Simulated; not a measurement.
# CH3Cl3Ge: two geometries relaxed, part 2 of 2

Aim: relax the geometries before and after the reaction (1,2-elimination), and see whether they are two minima and how far apart in energy. Meant to form: H4–Cl2; to break: Ge1–Cl2, H4–C3. The start is a guess near the saddle point, from which both ends are pulled out.

RKS LDA/def2-SVP. Earlier steps stand in the parts before.

### 4 A restrained relaxation towards end B

Springs on the bonds that form and break draw the guess towards this end; the thresholds are loose.

The input, input.yaml:

```yaml
crystal:
  periodic: [false, false, false]
  atoms:
    - { symbol: Ge, position_ang: [-0.4119, 0.3059, 0.7479] }
    - { symbol: Cl, position_ang: [1.3674, -1.5728, 0.8778] }
    - { symbol: C, position_ang: [0.0949, 0.0867, -1.1647] }
    - { symbol: H, position_ang: [0.9755, -0.878, -0.695] }
    - { symbol: Cl, position_ang: [0.3054, 1.8711, 1.98] }
    - { symbol: Cl, position_ang: [-2.1693, -0.491, 1.6217] }
    - { symbol: H, position_ang: [0.55, 0.9711, -1.5901] }
    - { symbol: H, position_ang: [-0.712, -0.293, -1.7776] }
basis:
  gaussian: { orbitals: def2-SVP }
hamiltonian:
  xc: lda
relax:
  f_tol: 0.15
  max_steps: 25
  restrain:
    - { distance: [3, 1], at: 1.33, k: 30.0 }
    - { distance: [0, 1], at: 3.52, k: 30.0 }
    - { distance: [3, 2], at: 2.37, k: 30.0 }
```

Run with:

```
> dft run input.yaml --threads 2 --pin off --max-ram 3072MiB --backend cpu --events-out ev --progress --plain --runs-dir out
```

Log:

```text
Warning: RAYON_NUM_THREADS=2 ignored (pool sized by the plan → 2); use --threads N
The last accepted step is kept in <dir> (removed where the run ends without a failure and the disk answers)
Engine: dft, aarch64-unknown-linux-gnu
Functional definition: SPW92
  exchange = slater_x
  correlation = pw_c
1268 factors; their error is unknown
mean field evaluation 1: about -94927.1737 eV, gradient 6.3e1 eV
mean field evaluation 2: about -94869.7820 eV, gradient 1.3e2 eV
mean field evaluation 4: about -94936.1659 eV, gradient 9.8e0 eV
mean field evaluation 8: about -94936.4389 eV, gradient 1.4e-1 eV
mean field evaluation 16: about -94936.3624 eV, gradient 1.2e-3 eV
mean field -94936.36238098 eV, -3488.8469673233 hartree, gradient 5.4e-5 eV, S^2 0.000000; 0 other end points of the search recorded, 0 dependent functions left out
the calculation of the forces begins
reference -94936.36241067 eV, -3488.8469684143 hartree; 46, 46 occupied and 69, 69 virtual orbitals, 1268 factors
relax step   1: F+E_penalty+E_count = -94936.36238098 eV  Δ(F+E_penalty+E_count) = +0.000e0 eV  max|allowed force component| = 2.367e0 eV/Å  E_restraint = 30.23310224 eV  max|allowed force component, restraints' pulls added| = 2.337e1 eV/Å  Δτ_max = 0.0000 Å  (29 SCF iters, accepted)
  distance H 3 - Cl 1 = 1.7635 Å
  distance Ge 0 - Cl 1 = 2.5908 Å
  distance H 3 - C 2 = 1.3881 Å
these checks for a lower state are left out or cut short: starts, cluster_reference, orbital_swaps, neighbouring_geometries, increment
1268 factors; their error is unknown
mean field -94935.16709938 eV, -3488.8030415347 hartree, gradient 2.6e-5 eV, S^2 0.000000; 0 other end points of the search recorded, 0 dependent functions left out
the calculation of the forces begins
reference -94935.16712997 eV, -3488.8030426588 hartree; 46, 46 occupied and 69, 69 virtual orbitals, 1268 factors
relax step   2: F+E_penalty+E_count = -94935.16709938 eV  Δ(F+E_penalty+E_count) = +1.195e0 eV  max|allowed force component| = 3.556e0 eV/Å  E_restraint = 14.02171916 eV  max|allowed force component, restraints' pulls added| = 1.652e1 eV/Å  Δτ_max = 0.1949 Å  (34 SCF iters, accepted)
  distance H 3 - Cl 1 = 1.6123 Å
  distance Ge 0 - Cl 1 = 2.8908 Å
  distance H 3 - C 2 = 1.6923 Å
these checks for a lower state are left out or cut short: starts, cluster_reference, orbital_swaps, neighbouring_geometries, increment
1268 factors; their error is unknown
mean field evaluation 32: about -94934.9649 eV, gradient 9.0e-2 eV
mean field -94934.96492203 eV, -3488.7956116543 hartree, gradient 7.9e-6 eV, S^2 0.000000; 0 other end points of the search recorded, 0 dependent functions left out
the calculation of the forces begins
reference -94934.96495277 eV, -3488.7956127840 hartree; 46, 46 occupied and 69, 69 virtual orbitals, 1268 factors
relax step   3: F+E_penalty+E_count = -94934.96492203 eV  Δ(F+E_penalty+E_count) = +2.022e-1 eV  max|allowed force component| = 3.976e0 eV/Å  E_restraint = 4.36964504 eV  max|allowed force component, restraints' pulls added| = 9.226e0 eV/Å  Δτ_max = 0.1950 Å  (34 SCF iters, accepted)
  distance H 3 - Cl 1 = 1.4496 Å
  distance Ge 0 - Cl 1 = 3.1451 Å
  distance H 3 - C 2 = 2.0006 Å
these checks for a lower state are left out or cut short: starts, cluster_reference, orbital_swaps, neighbouring_geometries, increment
1268 factors; their error is unknown
mean field -94935.27761946 eV, -3488.8071030729 hartree, gradient 1.3e-5 eV, S^2 0.000000; 0 other end points of the search recorded, 0 dependent functions left out
the calculation of the forces begins
reference -94935.27765076 eV, -3488.8071042229 hartree; 46, 46 occupied and 69, 69 virtual orbitals, 1268 factors
relax step   4: F+E_penalty+E_count = -94935.27761946 eV  Δ(F+E_penalty+E_count) = -3.127e-1 eV  max|allowed force component| = 1.107e0 eV/Å  E_restraint = 0.12597265 eV  max|allowed force component, restraints' pulls added| = 2.239e0 eV/Å  Δτ_max = 0.1932 Å  (34 SCF iters, accepted)
  distance H 3 - Cl 1 = 1.3027 Å
  distance Ge 0 - Cl 1 = 3.4476 Å
  distance H 3 - C 2 = 2.3209 Å
these checks for a lower state are left out or cut short: starts, cluster_reference, orbital_swaps, neighbouring_geometries, increment
1268 factors; their error is unknown
mean field -94935.37559527 eV, -3488.8107036172 hartree, gradient 1.7e-5 eV, S^2 0.000000; 0 other end points of the search recorded, 0 dependent functions left out
the calculation of the forces begins
reference -94935.37562655 eV, -3488.8107047668 hartree; 46, 46 occupied and 69, 69 virtual orbitals, 1268 factors
relax step   5: F+E_penalty+E_count = -94935.37559527 eV  Δ(F+E_penalty+E_count) = -9.798e-2 eV  max|allowed force component| = 4.326e-1 eV/Å  E_restraint = 0.00092965 eV  max|allowed force component, restraints' pulls added| = 4.234e-1 eV/Å  Δτ_max = 0.1926 Å  (29 SCF iters, accepted)
  distance H 3 - Cl 1 = 1.3340 Å
  distance Ge 0 - Cl 1 = 3.5164 Å
  distance H 3 - C 2 = 2.3642 Å
these checks for a lower state are left out or cut short: starts, cluster_reference, orbital_swaps, neighbouring_geometries, increment
1268 factors; their error is unknown
mean field -94935.38325203 eV, -3488.8109849981 hartree, gradient 1.3e-5 eV, S^2 0.000000; 0 other end points of the search recorded, 0 dependent functions left out
the calculation of the forces begins
reference -94935.38328331 eV, -3488.8109861478 hartree; 46, 46 occupied and 69, 69 virtual orbitals, 1268 factors
relax step   6: F+E_penalty+E_count = -94935.38325203 eV  Δ(F+E_penalty+E_count) = -7.657e-3 eV  max|allowed force component| = 2.540e-1 eV/Å  E_restraint = 0.00014554 eV  max|allowed force component, restraints' pulls added| = 2.337e-1 eV/Å  Δτ_max = 0.0667 Å  (29 SCF iters, accepted)
  distance H 3 - Cl 1 = 1.3305 Å
  distance Ge 0 - Cl 1 = 3.5220 Å
  distance H 3 - C 2 = 2.3676 Å
these checks for a lower state are left out or cut short: starts, cluster_reference, orbital_swaps, neighbouring_geometries, increment
1268 factors; their error is unknown
mean field evaluation 64: about -94935.3898 eV, gradient 2.0e-5 eV
mean field -94935.38984986 eV, -3488.8112274638 hartree, gradient 2.0e-5 eV, S^2 0.000000; 0 other end points of the search recorded, 0 dependent functions left out
the calculation of the forces begins
reference -94935.38988118 eV, -3488.8112286149 hartree; 46, 46 occupied and 69, 69 virtual orbitals, 1268 factors
relax step   7: F+E_penalty+E_count = -94935.38984986 eV  Δ(F+E_penalty+E_count) = -6.598e-3 eV  max|allowed force component| = 2.009e-1 eV/Å  E_restraint = 0.00067289 eV  max|allowed force component, restraints' pulls added| = 2.029e-1 eV/Å  Δτ_max = 0.0877 Å  (29 SCF iters, accepted)
  distance H 3 - Cl 1 = 1.3324 Å
  distance Ge 0 - Cl 1 = 3.5172 Å
  distance H 3 - C 2 = 2.3644 Å
these checks for a lower state are left out or cut short: starts, cluster_reference, orbital_swaps, neighbouring_geometries, increment
1268 factors; their error is unknown
mean field -94935.39117646 eV, -3488.8112762157 hartree, gradient 1.0e-5 eV, S^2 0.000000; 0 other end points of the search recorded, 0 dependent functions left out
the calculation of the forces begins
reference -94935.39120774 eV, -3488.8112773652 hartree; 46, 46 occupied and 69, 69 virtual orbitals, 1268 factors
relax step   8: F+E_penalty+E_count = -94935.39117646 eV  Δ(F+E_penalty+E_count) = -1.327e-3 eV  max|allowed force component| = 1.517e-1 eV/Å  E_restraint = 0.00081149 eV  max|allowed force component, restraints' pulls added| = 7.806e-2 eV/Å  Δτ_max = 0.0205 Å  (29 SCF iters, accepted)
  distance H 3 - Cl 1 = 1.3291 Å
  distance Ge 0 - Cl 1 = 3.5168 Å
  distance H 3 - C 2 = 2.3635 Å
1268 factors; their error is unknown
mean field -94935.39117646 eV, -3488.8112762157 hartree, gradient 1.0e-5 eV, S^2 0.000000; 1 other end points of the search recorded, 0 dependent functions left out
the calculation of the forces begins
reference -94935.39120774 eV, -3488.8112773652 hartree; 46, 46 occupied and 69, 69 virtual orbitals, 1268 factors
Total energy: -94935.39120774 eV, -3488.8112773652 hartree
Atom 0 at    -0.655176     0.599807     0.510159 Å, force     0.077399    -0.086607     0.052095 eV/Å
Atom 1 at     1.754323    -1.943353     0.817444 Å, force    -0.128169     0.151689    -0.106735 eV/Å
Atom 2 at    -0.202353     0.390471    -1.185831 Å, force     0.086142    -0.147963     0.127813 eV/Å
Atom 3 at     1.185985    -1.204187    -0.129661 Å, force    -0.066899     0.065315    -0.008816 eV/Å
Atom 4 at     0.370198     1.823902     1.892571 Å, force    -0.007475     0.001353    -0.008833 eV/Å
Atom 5 at    -2.097405    -0.558898     1.529164 Å, force    -0.000289     0.011337    -0.010418 eV/Å
Atom 6 at     0.514434     1.110708    -1.614320 Å, force    -0.030866    -0.040538    -0.037055 eV/Å
Atom 7 at    -0.870005    -0.218451    -1.819526 Å, force     0.070157     0.045415    -0.008052 eV/Å
Dipole moment:    -0.241464     0.289767    -0.256946 e Å
```

It took 12 s on 2 threads of Arm Neoverse V2, shared host; peak memory 0.16 GiB.

Step by step:

```csv
step,energy from step 1 (eV),largest force component (eV/Å)
1,0.0000,2.3674
2,1.1953,3.5556
3,1.3975,3.9756
4,1.0848,1.1072
5,0.9868,0.4326
6,0.9791,0.2540
7,0.9725,0.2009
8,0.9712,0.1517
```

Step 1 is the start. Energies and forces in the table leave out the springs, which the log lists apart; the run stops on the force with the springs' pull added.

After: Bond lengths: Ge1–C3 1.768 Å, Cl2–H4 1.329 Å, Ge1–Cl5 2.112 Å, Ge1–Cl6 2.112 Å, C3–H7 1.103 Å, C3–H8 1.104 Å. Angles: Ge1–C3–H7 117.5°, Ge1–C3–H8 117.5°, H7–C3–H8 122.0°, C3–Ge1–Cl5 124.9°, C3–Ge1–Cl6 124.9°, Cl5–Ge1–Cl6 109.5°.

Pairs that crossed the distance rule for bonds on the way: came closer Cl2–H4; moved apart Ge1–Cl2.

### 5 End point B

It starts where the restrained run ended.

The input, input.yaml:

```yaml
crystal:
  periodic: [false, false, false]
  atoms:
    - { symbol: Ge, position_ang: [-0.655176, 0.599807, 0.510159] }
    - { symbol: Cl, position_ang: [1.754323, -1.943353, 0.817444] }
    - { symbol: C, position_ang: [-0.202353, 0.390471, -1.185831] }
    - { symbol: H, position_ang: [1.185985, -1.204187, -0.129661] }
    - { symbol: Cl, position_ang: [0.370198, 1.823902, 1.892571] }
    - { symbol: Cl, position_ang: [-2.097405, -0.558898, 1.529164] }
    - { symbol: H, position_ang: [0.514434, 1.110708, -1.61432] }
    - { symbol: H, position_ang: [-0.870005, -0.218451, -1.819526] }
basis:
  gaussian: { orbitals: def2-SVP }
hamiltonian:
  xc: lda
relax:
  f_tol: 0.03
  max_steps: 50
```

Run with:

```
> dft run input.yaml --threads 2 --pin off --max-ram 3072MiB --backend cpu --events-out ev --progress --plain --runs-dir out
```

Log (excerpt; [...] marks lines left out):

```text
Warning: RAYON_NUM_THREADS=2 ignored (pool sized by the plan → 2); use --threads N
[...]
[... 1 set-up line as earlier in the session ...]
[...]
1268 factors; their error is unknown
[...]
mean field -94935.39116248 eV, -3488.8112757019 hartree, gradient 2.5e-5 eV, S^2 0.000000; 0 other end points of the search recorded, 0 dependent functions left out
[...]
reference -94935.39119369 eV, -3488.8112768489 hartree; 46, 46 occupied and 69, 69 virtual orbitals, 1268 factors
relax step   1: F+E_penalty+E_count = -94935.39116248 eV  Δ(F+E_penalty+E_count) = +0.000e0 eV  max|allowed force component| = 1.516e-1 eV/Å  Δτ_max = 0.0000 Å  (27 SCF iters, accepted)
[...]
relax step   4: F+E_penalty+E_count = -94935.51746254 eV  Δ(F+E_penalty+E_count) = -3.839e-2 eV  max|allowed force component| = 5.347e-1 eV/Å  Δτ_max = 0.1946 Å  (36 SCF iters, accepted)
[...]
reference -94938.62330992 eV, -3488.9300549293 hartree; 46, 46 occupied and 69, 69 virtual orbitals, 1268 factors
Total energy: -94938.62330992 eV, -3488.9300549293 hartree
Atom 0 at    -0.073516    -0.044833     0.794342 Å, force     0.001526    -0.001232    -0.007478 eV/Å
Atom 1 at     1.246005    -1.508967     1.617626 Å, force     0.002114    -0.001563     0.001822 eV/Å
Atom 2 at     0.102460     0.063125    -1.111625 Å, force     0.000313     0.000093    -0.001234 eV/Å
Atom 3 at     0.837030    -0.697317    -1.443748 Å, force    -0.001086    -0.000910     0.000598 eV/Å
Atom 4 at     0.379836     1.822013     1.727829 Å, force     0.000356     0.004358     0.001837 eV/Å
Atom 5 at    -2.060495    -0.580366     1.366491 Å, force    -0.003520    -0.001602     0.000843 eV/Å
Atom 6 at     0.455191     1.079088    -1.379146 Å, force     0.000831    -0.000306     0.001791 eV/Å
Atom 7 at    -0.886512    -0.132745    -1.571769 Å, force    -0.000535     0.001162     0.001822 eV/Å
Dipole moment:     0.049234     0.030627    -0.535781 e Å
```

Run time: 19 s. Hardware: 2 threads of Arm Neoverse V2, shared host; peak memory 0.17 GiB.

Relaxation path:

```csv
step,energy from step 1 (eV),largest force component (eV/Å)
1,0.0000,0.1516
2,-0.0741,0.4044
3,-0.0879,0.2545
4,-0.1263,0.5347
5,-0.2108,0.6942
6,-0.7688,1.8890
7,-1.6460,2.0030
8,-2.5145,1.6174
9,-2.9252,0.9290
10,-3.1329,0.3269
11,-3.2256,0.3021
12,-3.2316,0.0708
13,-3.2321,0.0075
```

Step 1 is the start.

After: Bond lengths: Ge1–Cl2 2.136 Å, Ge1–C3 1.917 Å, C3–H4 1.108 Å, Ge1–Cl5 2.136 Å, Ge1–Cl6 2.136 Å, C3–H7 1.108 Å, C3–H8 1.108 Å. Angles: Cl2–Ge1–C3 111.4°, Cl2–Ge1–Cl5 107.4°, Cl2–Ge1–Cl6 107.4°, C3–Ge1–Cl5 111.5°, C3–Ge1–Cl6 111.5°, Cl5–Ge1–Cl6 107.4°, Ge1–C3–H4 108.7°, Ge1–C3–H7 108.7°, Ge1–C3–H8 108.7°, H4–C3–H7 110.2°, H4–C3–H8 110.2°, H7–C3–H8 110.2°.

Pairs that crossed the distance rule for bonds on the way: came closer Ge1–Cl2, C3–H4; moved apart Cl2–H4.

### 6 Outcome

This closing draws on all 2 parts.

```
                           quantity                     value
                              end A   4 moves, 0.139 eV lower
                              end B  12 moves, 3.232 eV lower
largest difference between the ends                    0.05 Å
            end B relative to end A                 -0.000 eV
```

**Reading.** Both starts fell into the same minimum (no atom differs by more than 0.05 Å), so from this start no second minimum was found and no band was run; another arrangement could still be one.
